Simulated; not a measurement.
WAu: band structure with BLYP

Crystal: WAu.

```
W Au
1.0
     0.00000    2.74798    2.74798
     2.74798    0.00000    2.74798
     2.74798    2.74798    0.00000
W Au
1 1
Direct
  0.00000 0.00000 0.00000
  0.75000 0.75000 0.75000
```

The cell was built by a generator and needn't be a form met in nature.

```
Program                             : unnamed code
Task                                : band structure
Functional                          : BLYP
Potentials or basis                 : built-in PAW
Cutoff                              : 420 eV (not typed: the program's choice for these potentials)
k mesh                              : 8 × 8 × 8
Occupations                         : fermi-dirac, width 0.05 eV
Spin                                : no spin polarisation
Path                                : [["G", "X", "W", "K", "G", "L", "U", "W", "L", "K"], ["U", "X"]]
Points for each segment of the path : 14
```

The pressure is 40.7 GPa and the band gap on the k mesh is none (metal or under the smearing width).

Levels at the corners of the path, in eV from the Fermi level:
```csv
point,band 14,band 15,band 16,band 17,band 18,band 19
Γ,-6.37,-0.90,-0.90,-0.90,2.07,2.07
X,-4.25,-3.14,0.33,1.55,1.93,1.93
W,-4.37,-1.75,-1.26,1.25,2.09,2.46
K,-4.45,-2.27,-0.26,0.63,1.70,2.10
Γ,-6.37,-0.90,-0.90,-0.90,2.07,2.07
L,-5.60,-2.07,-0.24,-0.24,1.76,1.76
U,-4.45,-2.27,-0.26,0.63,1.70,2.10
W,-4.37,-1.75,-1.26,1.25,2.09,2.46
L,-5.60,-2.07,-0.24,-0.24,1.76,1.76
K,-4.45,-2.27,-0.26,0.63,1.70,2.10
U,-4.45,-2.27,-0.26,0.63,1.70,2.10
X,-4.25,-3.14,0.33,1.55,1.93,1.93
```

Run time: 4 s on 2 threads of Arm Neoverse V2, on a shared host, peak memory 0.33 GiB.

Caveat: the pressure on the cell as given is tens of GPa; spin-orbit coupling is left out, which moves the levels of the heavy elements; the PAW data sets come from PBE, with cores solved anew for the run's functional, which leaves a small shift of forces and pressure.
